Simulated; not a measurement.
# NiI2: the cost of one run

Program: an electronic-structure code. Level of theory: DFT PBE+U (U_eff = 6.2 eV on Ni 3d), scalar-relativistic, plane waves, PAW. These are calculated values, not measurements.

The COD entry's cell or inner coordinates are ideal or old and differ from later refinements, so a difference from it is no clean test against experiment.

These runs use a low cutoff (300 eV) and a coarse mesh on purpose, to show what cheap settings give: their numbers aren't properties of the material.

The runs add the D3(BJ) dispersion term to the functional named.

## 1. The system as given

Symmetry: R-3m, No. 166, trigonal system. Conventional cell: a = 3.892 Å, b = 3.892 Å, c = 19.634 Å, α = 90.00°, β = 90.00°, γ = 120.00°. Around Ni (site symmetry -3m) lie 6 I at 2.78 Å. I (site symmetry 3m) is surrounded by 3 Ni at 2.78 Å.

As a file:

```cif
data_structure
_symmetry_space_group_name_H-M 'R-3m:H'
_symmetry_Int_Tables_number 166
_cell_length_a 3.8920
_cell_length_b 3.8920
_cell_length_c 19.6340
_cell_angle_alpha 90.000
_cell_angle_beta 90.000
_cell_angle_gamma 120.000
_cell_volume 257.56
loop_
_atom_site_label
_atom_site_type_symbol
_atom_site_symmetry_multiplicity
_atom_site_Wyckoff_symbol
_atom_site_fract_x
_atom_site_fract_y
_atom_site_fract_z
_atom_site_occupancy
Ni1 Ni 3 a 0.00000 0.00000 0.00000 1
I1 I 6 c 0.00000 0.00000 0.25000 1
```

The moments start at Ni 2.00 μB.

## 2. First run, at the start cell

input.yaml reads:

```yaml
crystal:
  lattice:
    - [1.946, 1.1235236238, 6.5446666667]
    - [-1.946, 1.1235236238, 6.5446666667]
    - [0.0, -2.2470472477, 6.5446666667]
  atoms:
    - { symbol: Ni, position: [0.0, 0.0, 0.0], spin: 2.0 }
    - { symbol: I, position: [0.25, 0.25, 0.25] }
    - { symbol: I, position: [0.75, 0.75, 0.75] }
basis:
  ecutwfc: 300
  ecutrho_ratio: 4
kpoints:
  mp_grid: { grid: [4, 4, 4] }
hamiltonian:
  xc: pbe
  hubbard: { sites: [{ species: Ni, l: d, u_eff: 6.2 }] }
  dispersion: d3bj
scf:
  occupations: { method: gaussian, width: 0.05 }
output:
  forces: true
  stress: true
  eigenvalues: true
  populations: true
  hubbard: { sites: [{ species: Ni, l: d }] }
magnetization:
  spin_polarized: true
```

Run with:

```
> dft run input.yaml --threads 2 --pin off --max-ram 5120MiB --backend cpu --events-out ev --progress --plain --runs-dir out
```

**Question.** How long does this run take on 2 threads of Intel Xeon 6975P-C (Granite Rapids), shared host, and how much memory does it need?

About 4.1 s, with a peak of 0.5 GiB.
